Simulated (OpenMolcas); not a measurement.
# C8H10 (m-xylene), step by step

We compute the energy (singlet C8H10, HF/ANO-S-MB), then a single-point energy (singlet C8H10, CASSCF(2,2)/ANO-S-VDZ), then a single-point energy (singlet C8H10, CASPT2(2,2)/ANO-S-VDZ), then the energy (singlet C8H10, CASPT2(2,2)/ANO-S-VDZ) of C8H10. 

The results are computed with OpenMolcas 26.06.

### 1 The system as given

The species is C8H10 (18 atoms), meant as a singlet with charge 0. As SMILES, `Cc1cccc(C)c1`. Geometry: relaxed at GFN2-xTB.

Some bond lengths: C1–C2 1.500 Å, C2–C3 1.389 Å, C3–C4 1.383 Å, C4–C5 1.383 Å, C5–C6 1.389 Å, C6–C7 1.499 Å, C2–C8 1.388 Å, C6–C8 1.388 Å, C1–H9 1.091 Å, C1–H10 1.088 Å, C1–H11 1.088 Å, C3–H12 1.081 Å, C4–H13 1.080 Å, C5–H14 1.081 Å, C7–H15 1.088 Å, C7–H16 1.091 Å. Some angles: C1–C2–C3 120.7°, C1–C2–C8 120.5°, C3–C2–C8 118.7°, C2–C3–C4 120.4°, C3–C4–C5 120.3°, C4–C5–C6 120.4°, C5–C6–C7 120.8°, C5–C6–C8 118.7°, C7–C6–C8 120.5°, C2–C8–C6 121.6°.

### 2 A single-point energy at HF/ANO-S-MB (run 1)

The input, step1.input:

```
* C8H10 Hartree-Fock
&GATEWAY
COORD
18
bohr
C      2.60014976    -3.94438755    -1.69725752
C      1.57113720    -1.43573832    -0.87411172
C      3.04584167     0.73051143    -1.01684273
C      2.09712357     3.02998687    -0.21455950
C     -0.33111781     3.19254111     0.73927976
C     -1.83872242     1.05019640     0.90245761
C     -4.48857198     1.21439470     1.89017966
C     -0.86097812    -1.24377994     0.08894941
H      3.49518075    -4.89490089    -0.10200742
H      4.01340034    -3.70894657    -3.17079036
H      1.09849780    -5.15948144    -2.39904511
H      4.94486525     0.61389643    -1.75990194
H      3.25582804     4.70694873    -0.33383902
H     -1.06482288     4.99401702     1.36198231
H     -5.03935155    -0.53946012     2.81004164
H     -5.79905925     1.55637844     0.33569095
H     -4.67745010     2.76007729     3.23111042
H     -2.02195026    -2.92225358     0.20864466
BASIS = ANO-S-MB
GROUP = NoSym
&SEWARD
&SCF
PRORBITALS = 0
```

Launch:

```bash
$ export MOLCAS_MEM=1860
$ pymolcas step1.input > step1.log
```

Standard output (excerpt; [...] marks lines left out):

```text
--- Start Module: gateway ---
[...]
--- Stop Module: gateway /rc=_RC_ALL_IS_WELL_ ---
--- Start Module: seward ---
[...]
      Basis functions           50
--- Stop Module: seward /rc=_RC_ALL_IS_WELL_ ---
[...]
--- Start Module: scf ---
[...]
       Convergence after  10 Iterations
[...]
::    Total SCF energy                               -308.1095627393
[...]
      Total spin, S                                     0.0000000000
[...]
      Total electronic charge=   58.000000
      Total            charge=   -0.000000
[...]
      Dipole Moment (debye):
      Origin of the operator (angstrom)=    0.0984    0.1422   -0.0100
                   X= -2.8060E-01               Y= -4.0425E-01               Z=  2.7751E-02           Total=  4.9287E-01
      Quadrupole Moment (debye*angstrom):
[...]
--- Stop Module: scf /rc=_RC_ALL_IS_WELL_ ---
[...]
```

It took 5.1 s on 1 thread of Arm Neoverse V1, shared host; peak memory 0.38 GiB.

### 3 The energy at CASSCF(2,2)/ANO-S-VDZ (RICD fitting) (run 2)

The input, step2.inp:

```
&GATEWAY
Coord
18
bohr
C      2.60014976    -3.94438755    -1.69725752
C      1.57113720    -1.43573832    -0.87411172
C      3.04584167     0.73051143    -1.01684273
C      2.09712357     3.02998687    -0.21455950
C     -0.33111781     3.19254111     0.73927976
C     -1.83872242     1.05019640     0.90245761
C     -4.48857198     1.21439470     1.89017966
C     -0.86097812    -1.24377994     0.08894941
H      3.49518075    -4.89490089    -0.10200742
H      4.01340034    -3.70894657    -3.17079036
H      1.09849780    -5.15948144    -2.39904511
H      4.94486525     0.61389643    -1.75990194
H      3.25582804     4.70694873    -0.33383902
H     -1.06482288     4.99401702     1.36198231
H     -5.03935155    -0.53946012     2.81004164
H     -5.79905925     1.55637844     0.33569095
H     -4.67745010     2.76007729     3.23111042
H     -2.02195026    -2.92225358     0.20864466
Basis = ANO-S-MB
Group = NoSym
&SEWARD
&RASSCF
FileOrb = $CurrDir/step1.ScfOrb
Alter = 2
1 24 29
1 30 38
Spin = 1
Nactel = 2 0 0
Inactive = 28
Ras2 = 2
OrbListing = Nothing
>>> COPY $Project.RunFile RUNFIL1
>>> COPY $Project.RasOrb INPORB
&GATEWAY
Coord
18
bohr
C      2.60014976    -3.94438755    -1.69725752
C      1.57113720    -1.43573832    -0.87411172
C      3.04584167     0.73051143    -1.01684273
C      2.09712357     3.02998687    -0.21455950
C     -0.33111781     3.19254111     0.73927976
C     -1.83872242     1.05019640     0.90245761
C     -4.48857198     1.21439470     1.89017966
C     -0.86097812    -1.24377994     0.08894941
H      3.49518075    -4.89490089    -0.10200742
H      4.01340034    -3.70894657    -3.17079036
H      1.09849780    -5.15948144    -2.39904511
H      4.94486525     0.61389643    -1.75990194
H      3.25582804     4.70694873    -0.33383902
H     -1.06482288     4.99401702     1.36198231
H     -5.03935155    -0.53946012     2.81004164
H     -5.79905925     1.55637844     0.33569095
H     -4.67745010     2.76007729     3.23111042
H     -2.02195026    -2.92225358     0.20864466
Basis = ANO-S-VDZ
Group = NoSym
RICD
&SEWARD
>>> COPY $Project.RunFile RUNFIL2
&EXPBAS
&RASSCF
FileOrb = $Project.ExpOrb
Spin = 1
Nactel = 2 0 0
Inactive = 28
Ras2 = 2
OrbListing = Nothing
OrbAppear = Compact
```

Launch:

```bash
$ export MOLCAS_MEM=1860
$ pymolcas step2.inp > step2.log
```

Standard output (excerpt; [...] marks lines left out):

```text
--- Start Module: gateway ---
[...]
--- Stop Module: gateway /rc=_RC_ALL_IS_WELL_ ---
[...]
      Basis functions           50
[...]
      Number of active orbitals                  2
[...]
      Spin quantum number                      0.0
[...]
      Active orbitals                            2
[...]
      Number of CSFs                             3
[...]
      Number of root(s) required                 1
[...]
      Convergence after 27 iterations
[...]
      printout of CI-coefficients larger than  0.05 for root  1
      energy=    -308.123006
      conf/sym  11     Coeff  Weight
             1  20   0.99580 0.99161
             3  02  -0.09159 0.00839
      Natural orbitals and occupation numbers for root  1
      sym 1:   1.983222   0.016778
      ************************************************************************************************************************
      *                                                    Final results                                                     *
[...]
::    RASSCF root number  1 Total energy:   -308.12300554
[...]
      Basis functions           92
[...]
--- Start Module: expbas ---
[...]
--- Stop Module: expbas /rc=_RC_ALL_IS_WELL_ ---
--- Start Module: rasscf ---
[...]
      Convergence after 11 iterations
[...]
      Natural orbitals and occupation numbers for root  1
      sym 1:   1.981832   0.018168
      ************************************************************************************************************************
      *                                                    Final results                                                     *
[...]
::    RASSCF root number  1 Total energy:   -308.69805208
[...]
      Total electronic charge=   58.000000
      Total            charge=   -0.000000
[...]
      Dipole Moment (debye):
      Origin of the operator (angstrom)=    0.0984    0.1422   -0.0100
                   X= -2.5070E-01               Y= -3.7007E-01               Z=  2.1794E-02           Total=  4.4752E-01
      Quadrupole Moment (debye*angstrom):
[...]
--- Stop Module: rasscf /rc=_RC_ALL_IS_WELL_ ---
[...]
```

Run time: 11 s. Hardware: 1 thread of Arm Neoverse V1, shared host; peak memory 0.38 GiB.

Run 3 isn't shown in full; the table further down has it.

### 4 The distorted shape: a single-point energy at CASPT2(2,2)/ANO-S-VDZ (RICD fitting, ipea shift 0.25 Eh, pt2 variant SS) (run 4)

The input, step4.inp:

```
&GATEWAY
 COORD
 18
 angstrom
 C        1.455381      -2.022999      -0.861024
 C        0.910851      -0.695479      -0.425434
 C        1.691231       0.450851      -0.500964
 C        1.189191       1.667681      -0.076414
 C       -0.095779       1.753701       0.428336
 C       -0.893569       0.620021       0.514686
 C       -2.295809       0.706911       1.037366
 C       -0.376169      -0.593899       0.084196
 H        1.929011      -2.525989      -0.016854
 H        2.203241      -1.898409      -1.640784
 H        0.581300      -2.730280      -1.269520
 H        2.696151       0.389141      -0.894174
 H        1.802351       2.555091      -0.139534
 H       -0.484039       2.707001       0.757856
 H       -2.587269      -0.221189       1.524136
 H       -2.989289       0.887881       0.214766
 H       -2.395759       1.524851       1.746956
 H       -0.990529      -1.482109       0.147536
 BASIS=ANO-S-VDZ
 GROUP=NoSym
 RICD

&SEWARD

&RASSCF
 FILEORB=$CurrDir/step2.RasOrb
 SPIN=1
 NACTEL=2 0 0
 INACTIVE=28
 RAS2=2
 ORBLISTING=Nothing
 ORBAPPEAR=Compact

&CASPT2
 IMAGINARY=0.2
```

Launch:

```bash
$ export MOLCAS_MEM=1860
$ pymolcas step4.inp > step4.log
```

Standard output (excerpt; [...] marks lines left out):

```text
--- Start Module: gateway ---
[...]
--- Stop Module: gateway /rc=_RC_ALL_IS_WELL_ ---
[...]
      Basis functions           92
[...]
--- Start Module: rasscf ---
[...]
      Number of active orbitals                  2
[...]
      Spin quantum number                      0.0
[...]
      Active orbitals                            2
[...]
      Number of CSFs                             3
[...]
      Number of root(s) required                 1
[...]
      Convergence after  9 iterations
[...]
      printout of CI-coefficients larger than  0.05 for root  1
      energy=    -308.694547
      conf/sym  11     Coeff  Weight
             1  20   0.99344 0.98693
             3  02  -0.11432 0.01307
      Natural orbitals and occupation numbers for root  1
      sym 1:   1.973860   0.026140
      ************************************************************************************************************************
      *                                                    Final results                                                     *
[...]
::    RASSCF root number  1 Total energy:   -308.69454728
[...]
      Total electronic charge=   58.000000
      Total            charge=   -0.000000
[...]
      Dipole Moment (debye):
      Origin of the operator (angstrom)=    0.1771    0.2059    0.0268
                   X= -2.0892E-01               Y= -2.7070E-01               Z=  6.8635E-02           Total=  3.4876E-01
      Quadrupole Moment (debye*angstrom):
[...]
--- Stop Module: rasscf /rc=_RC_ALL_IS_WELL_ ---
[...]
--- Start Module: caspt2 ---
[...]
      E2 (Variational):          -0.6318818831
      Total energy:            -309.3264291661
[...]
      Reference weight:           0.78779
[...]
::    CASPT2 Root  1     Total energy:   -309.32642917
[...]
--- Stop Module: caspt2 /rc=_RC_ALL_IS_WELL_ ---
[...]
```

Wall time 6 s (1 thread of Arm Neoverse V1, shared host); peak memory 0.083 GiB.

### 5 The series

```tsv
run	level	integral approximation	active rule	partner	energy (Eh)	dipole moment (D) of the reference	wall time
1	HF/ANO-S-MB	none	–	base	-308.109563	0.49	5.1 s
2	CASSCF(2,2)/ANO-S-VDZ (RICD fitting)	RICD	bond pair	base	-308.698052	0.45	11 s
3	CASPT2(2,2)/ANO-S-VDZ (RICD fitting, ipea shift 0.25 Eh, pt2 variant SS)	RICD	bond pair	base	-309.329132	0.45	5.1 s
4	CASPT2(2,2)/ANO-S-VDZ (RICD fitting, ipea shift 0.25 Eh, pt2 variant SS)	RICD	bond pair	C1–H11 1.20 Å	-309.326429	0.35	6 s
```

### 6 Results

```
                                                          quantity          value
                                     distorted shape: total energy  -309.32643 Eh
                   distorted shape: dipole moment (CASSCF density)         0.35 D
energy change with the C1–H11 bond stretched from 1.088 to 1.196 Å       0.074 eV
```

In words: With the C1–H11 bond stretched from 1.088 to 1.196 Å the energy rises by 0.07 eV (1.7 kcal/mol). The first shape isn't relaxed at this level, so the change isn't measured from a minimum. In run 1 the basis is minimal, so the values are rough. All runs together took 27 s, the longest 11 s.
